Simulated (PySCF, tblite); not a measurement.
# GeH₆N₂P radical: geometry, infrared bands and EPR parameters

Aim: predict the infrared bands and EPR parameters of GeH₆N₂P radical (`[NH2][Ge]([NH2])[PH2]`).

Computed with tblite 0.8.0 and PySCF 2.14.0, with density-fitted response routines of our own, on a single molecule in the gas phase. Atoms count from 0, in the outputs and in this text.

### Step 1. Starting geometry

10 atoms, charge 0, multiplicity 2; geometry from: force field or distance geometry start.

Bonds of the start (Å): N0–Ge1 1.87, Ge1–N2 1.87, Ge1–P3 2.31, N0–H4 1.05, N0–H5 1.03, N2–H6 1.04, N2–H7 1.03, P3–H8 1.47, P3–H9 1.43.

### Step 2. Geometry optimisation with GFN2-xTB

The job: settings as JSON, then the geometry in Å.

```
{"job": {"kind": "relax", "xc": "GFN2-xTB", "basis": "xTB"}, "charge": 0, "multiplicity": 2}
N     -0.673000     1.562900    -0.033200
Ge    -0.118900     0.041700    -0.972800
N     -1.190200    -1.390500    -0.417000
P      1.966600    -0.427200    -0.108300
H     -1.601500     1.899800    -0.376100
H     -0.680200     1.404100     0.988800
H     -1.837800    -1.053100     0.320600
H     -0.632000    -2.206700    -0.116400
H      1.822500    -0.277600     1.346800
H      2.953400     0.451200    -0.655000
```

Launch:

```sh
$ OMP_NUM_THREADS=1 python probes_run.py task.json out
```

One launch serves the whole session: the jobs run in the order shown.

What it wrote:

```text
step      E/eV     max force
  0    -361.77829    2.202
  1    -361.98158    1.834
  2    -362.27385    1.387
  3    -362.48418    1.104
  4    -362.59089    0.547
  5    -362.60919    0.520
  6    -362.65327    0.545
  7    -362.67257    0.478
  8    -362.70893    0.475
  9    -362.72954    0.470
 10    -362.75979    0.563
 11    -362.78194    0.536
 12    -362.79390    0.592
 13    -362.81134    0.454
 14    -362.81866    0.267
 15    -362.82522    0.143
 16    -362.82688    0.145
 17    -362.82975    0.156
 18    -362.83416    0.205
 19    -362.84189    0.264
 20    -362.85090    0.301
 21    -362.86045    0.381
 22    -362.87033    0.400
 23    -362.88228    0.414
 24    -362.88262    1.093
 25    -362.90942    0.307
 26    -362.92195    0.269
 27    -362.92535    0.927
 28    -362.93729    0.242
 29    -362.94139    0.223
 30    -362.95394    0.562
 31    -362.95932    0.271
 32    -362.96476    0.198
 33    -362.97518    0.234
 34    -362.97981    0.358
 35    -362.98231    0.156
 36    -362.98487    0.197
 37    -362.98830    0.196
 38    -362.99170    0.208
 39    -362.99498    0.160
 40    -362.99709    0.184
 41    -362.99858    0.115
 42    -362.99943    0.078
 43    -363.00009    0.067
 44    -363.00058    0.062
 45    -363.00117    0.075
 46    -363.00211    0.097
 47    -363.00361    0.123
 48    -363.00550    0.131
 49    -363.00712    0.105
 50    -363.00795    0.063
 51    -363.00834    0.052
 52    -363.00859    0.057
 53    -363.00885    0.059
 54    -363.00913    0.046
 55    -363.00968    0.032
 56    -363.00987    0.039
 57    -363.01008    0.047
 58    -363.01021    0.047
 59    -363.01039    0.030
 60    -363.01051    0.022
 61    -363.01056    0.014
 62    -363.01058    0.017
 63    -363.01062    0.019
 64    -363.01071    0.028
 65    -363.01087    0.037
 66    -363.01110    0.040
 67    -363.01126    0.029
 68    -363.01133    0.018
 69    -363.01136    0.016
 70    -363.01139    0.022
 71    -363.01146    0.031
 72    -363.01154    0.033
 73    -363.01160    0.022
 74    -363.01162    0.012
 75    -363.01163    0.011
 76    -363.01164    0.014
 77    -363.01167    0.026
 78    -363.01173    0.035
 79    -363.01179    0.033
 80    -363.01184    0.020
 81    -363.01187    0.017
 82    -363.01188    0.016
 83    -363.01190    0.021
 84    -363.01195    0.026
 85    -363.01202    0.027
 86    -363.01213    0.025
 87    -363.01222    0.019
 88    -363.01225    0.009
```

Step by step: (not every step is listed)

| step | energy from step 0 (eV) | largest force (eV/Å) |
| --- | --- | --- |
| 0 | 0.0000 | 2.2023 |
| 1 | -0.2033 | 1.8343 |
| 2 | -0.4956 | 1.3870 |
| 3 | -0.7059 | 1.1036 |
| 4 | -0.8126 | 0.5469 |
| 5 | -0.8309 | 0.5203 |
| 6 | -0.8750 | 0.5452 |
| 7 | -0.8943 | 0.4777 |
| 8 | -0.9306 | 0.4746 |
| 15 | -1.0469 | 0.1430 |
| 22 | -1.0920 | 0.3999 |
| 29 | -1.1631 | 0.2234 |
| 36 | -1.2066 | 0.1971 |
| 43 | -1.2218 | 0.0670 |
| 50 | -1.2297 | 0.0632 |
| 57 | -1.2318 | 0.0465 |
| 64 | -1.2324 | 0.0278 |
| 71 | -1.2332 | 0.0310 |
| 78 | -1.2334 | 0.0346 |
| 83 | -1.2336 | 0.0209 |
| 84 | -1.2337 | 0.0265 |
| 85 | -1.2337 | 0.0271 |
| 86 | -1.2338 | 0.0246 |
| 87 | -1.2339 | 0.0193 |
| 88 | -1.2340 | 0.0090 |

Close pairs (by a distance rule), those that changed most:

| bond | before (Å) | after (Å) | change (Å) |
| --- | --- | --- | --- |
| Ge1–P3 | 2.306 | 2.461 | +0.155 |
| P3–H8 | 1.470 | 1.385 | -0.085 |
| P3–H9 | 1.430 | 1.391 | -0.038 |
| N0–H4 | 1.046 | 1.010 | -0.036 |
| N2–H6 | 1.038 | 1.009 | -0.029 |
| N0–H5 | 1.034 | 1.009 | -0.025 |
| N2–H7 | 1.034 | 1.009 | -0.025 |
| Ge1–N2 | 1.873 | 1.852 | -0.021 |

The final coordinates are the input of the step that follows.

### Step 3. Vibrational analysis with GFN2-xTB

The job: settings as JSON, then the geometry in Å.

```
{"job": {"kind": "ir", "xc": "GFN2-xTB", "basis": "xTB"}, "charge": 0, "multiplicity": 2}
N     -0.656738     1.323930     0.193652
Ge    -0.126421    -0.076727    -0.918775
N     -0.988847    -1.418687     0.021528
P      2.154241    -0.522063    -0.109406
H     -0.511529     2.270533    -0.126237
H     -1.565401     1.271492     0.630000
H     -1.941974    -1.292047     0.326785
H     -0.877708    -2.368649    -0.299202
H      1.874061     0.217886     1.027697
H      2.649198     0.598987    -0.768570
```

What it wrote:

```text
mode    cm-1     km/mol
  1      45.2     14.84
  2     100.9      2.80
  3     136.0      0.42
  4     174.6      8.35
  5     203.6      8.35
  6     238.2      9.20
  7     277.0     15.66
  8     424.7     92.98
  9     479.6    217.59
 10     532.0     11.68
 11     567.4     42.97
 12     578.2     19.44
 13     596.4    142.12
 14     637.8     33.53
 15     715.6     99.14
 16    1143.3      7.94
 17    1493.0     24.15
 18    1505.8     18.25
 19    2260.6    119.24
 20    2353.5    154.14
 21    3433.4      3.90
 22    3443.0      4.98
 23    3464.1      2.29
 24    3475.0      2.09
```

The strongest bands and the atoms that carry them (share of the mass-weighted mode):

| cm⁻¹ | km/mol | atoms |
| --- | --- | --- |
| 425 | 93.0 | N0 27 %, H7 17 %, N2 16 %, H4 13 % |
| 480 | 217.6 | N2 26 %, N0 24 %, H7 14 %, H6 11 % |
| 567 | 43.0 | N2 23 %, H9 21 %, H5 14 %, H6 13 % |
| 596 | 142.1 | N2 27 %, H7 23 %, H9 17 % |
| 638 | 33.5 | H4 28 %, H7 20 %, H6 18 %, H5 14 % |
| 716 | 99.1 | H7 22 %, H4 22 %, H5 19 %, H6 18 % |
| 2261 | 119.2 | H9 82 %, H8 15 % |
| 2354 | 154.1 | H8 82 %, H9 15 % |

### Step 4. g tensor and hyperfine couplings: B3LYP/def2-TZVP-core+pcH-1

Settings changed since step 3:

```diff
@@ -1,2 +1,2 @@
-{"job": {"kind": "ir", "xc": "GFN2-xTB", "basis": "xTB"}, "charge": 0, "multiplicity": 2}
+{"job": {"kind": "epr", "basis": "pcH-1"}, "charge": 0, "multiplicity": 2}
 N     -0.656738     1.323930     0.193652
```

Method: UKS B3LYP, def2-TZVP-core on Ge, pcH-1 on H N P, non-relativistic, mean-field spin-orbit, GIAO.

What it wrote:

```text
UKS, coarse grid
  cycle   1  E = -2531.41250789  |g| = 1.38e+00
  cycle   2  E = -2531.11475717  |g| = 1.22e+00
  cycle   3  E = -2531.43773735  |g| = 5.58e-01
  cycle   4  E = -2531.55418185  |g| = 1.13e-01
  cycle   5  E = -2531.55757107  |g| = 3.47e-02
  cycle   6  E = -2531.55800075  |g| = 7.47e-03
  cycle   7  E = -2531.55803632  |g| = 1.84e-03
  cycle   8  E = -2531.55803988  |g| = 7.98e-04
UKS, final grid
  cycle   1  E = -2531.55803290  |g| = 1.28e-03
  cycle   2  E = -2531.55803072  |g| = 2.54e-03
  cycle   3  E = -2531.55803369  |g| = 1.77e-04
  cycle   4  E = -2531.55803370  |g| = 4.74e-05
  cycle   5  E = -2531.55803370  |g| = 3.31e-05
  cycle   6  E = -2531.55803371  |g| = 8.42e-06
E = -2531.55803371 Eh   <S^2> = 0.7562 (exact 0.7500)
g shifts (ppm)      1          2          3
  rmc          -201       -201       -201
  gc              8         -1        -11
  oz_so         -28       1978       2649
  total        -221       1776       2436
hyperfine (MHz)  atom isotope    a_iso     a_fc   dipolar eigenvalues
    0   14N       1.52       1.36     -8.44     -8.11     16.55
    1  73Ge    -201.79    -203.52    -36.55     16.22     20.33
    2   14N       2.34       2.16     -8.77     -8.65     17.42
    3   31P      77.22      78.60   -124.34   -116.01    240.35
    4    1H      -8.64      -8.70     -9.49     -3.36     12.84
    5    1H     -12.75     -12.87     -9.63     -2.34     11.96
    6    1H     -13.45     -13.58    -10.22     -2.62     12.84
    7    1H     -10.34     -10.43     -9.67     -3.18     12.85
    8    1H      -9.82      -9.87     -7.87      2.15      5.72
    9    1H     -11.65     -11.68     -7.04      0.05      6.99
```

Run time: 1.9 min. Hardware: 1 thread of Arm Neoverse V1, shared host; peak memory 0.87 GiB.

Principal g values 2.00210, 2.00410, 2.00476; g(iso) = 2.00365, against 2.00232 for a free electron.

Hyperfine couplings; where a row names several nuclei, a(iso) is their mean (it holds for fast rotation or exchange) and the dipolar term the largest among them:

| nuclei | isotope | a(iso) (MHz) | a(iso) (G, at g = 2.0023) | largest dipolar term (MHz) |
| --- | --- | --- | --- | --- |
| Ge1 | 73Ge | -201.8 | -72.0 | -36.5 |
| P3 | 31P | 77.2 | 27.6 | 240.4 |
| H4, H5, H6, H7 | 1H | -11.3 | -4.0 | 12.8 |
| H8, H9 | 1H | -10.7 | -3.8 | -7.9 |
| N0, N2 | 14N | 1.9 | 0.7 | 17.4 |

Mulliken spin populations:

| atom | value (e) |
| --- | --- |
| N0 | 0.15 |
| Ge1 | 0.40 |
| N2 | 0.16 |
| P3 | 0.32 |
| H4 | 0.00 |
| H5 | 0.00 |
| H6 | -0.01 |
| H7 | -0.01 |
| H8 | 0.00 |
| H9 | -0.01 |

In first order the couplings over 0.8 MHz of 31P, 1H, 14N give 150 distinct lines over 54.1 G, if the averaged nuclei exchange fast; the same motion can average rows kept apart here too.

The fields below are evaluated on a grid from the run's orbitals.

ELF in a plane through or near 5 of the atoms.

Ten even steps from '0' (0.00) to '9' (0.98):
```
0000000000000000000000000000
0000000000000000000000000000
0000000000000000000000000000
0000000000156410000000000000
0000000000489831231000000000
0000000000489967897300000000
0000000000268648997300000000
0000000000047527751000000000
0000011000026885200000000000
0000367421112221114798500000
0001699854443114768999810000
0001489812287338854897500000
0000257557378226746642000000
0000257821488102699940000000
0000268999998100499961000000
0000158999986100168730000000
0000025788863000001100000000
0000000122100000000000000000
0000000000000000000000000000
0000000000000000000000000000
```
The map spans 10.6 Å across and 9.7 Å up, centred on the molecule. Atoms in the plane (x, y in Å): N0 (0.1, 1.5), N2 (1.5, -0.9), P3 (-1.8, -1.3), H6 (2.3, -0.4), H7 (1.7, -1.9).

On the surface of density 0.002 e/bohr³ the electrostatic potential runs from -1.38 V near N2 to 1.59 V near H6.

The spin density lies nearest to Ge1 41 %; P3 23 %; N0, N2 about 12 % each.

### Step 5. What came out

```
                                                                  quantity                    value
                                 strongest single infrared mode (GFN2-xTB)     480 cm⁻¹, 218 km/mol
                                              zero-point energy (GFN2-xTB)            40.4 kcal/mol
                                                            g(iso) (B3LYP)                  2.00365
                                                                      ⟨S²⟩       0.756 (exact 0.75)
                                        largest a(iso) (averaged by class)  73Ge on Ge1, -201.8 MHz
potential on the surface of density 0.002 e/bohr³, 1st and 99th percentile       -1.38 V and 1.59 V
```

What this shows: Relaxing lowered the energy by 1.234 eV in 88 steps; the close pair that moved most is Ge1–P3, from 2.306 to 2.461 Å. All 24 modes are real, so the xTB geometry is a minimum. The strongest single mode, at 480 cm⁻¹, is carried by N2, N0, H7, H6. Unscaled tight-binding wavenumbers are off by several per cent, some by more. Its intensities can rank the bands wrongly. The largest spin populations lie on Ge1 (0.40 e), P3 (0.32 e). The isotropic g lies 1.3 ppt above the free-electron value. The hyperfine terms hold no scalar relativity, which the heavier nuclei need. The conformer search found further structures of the same energy, which may be mirror or relabelled copies of this one.
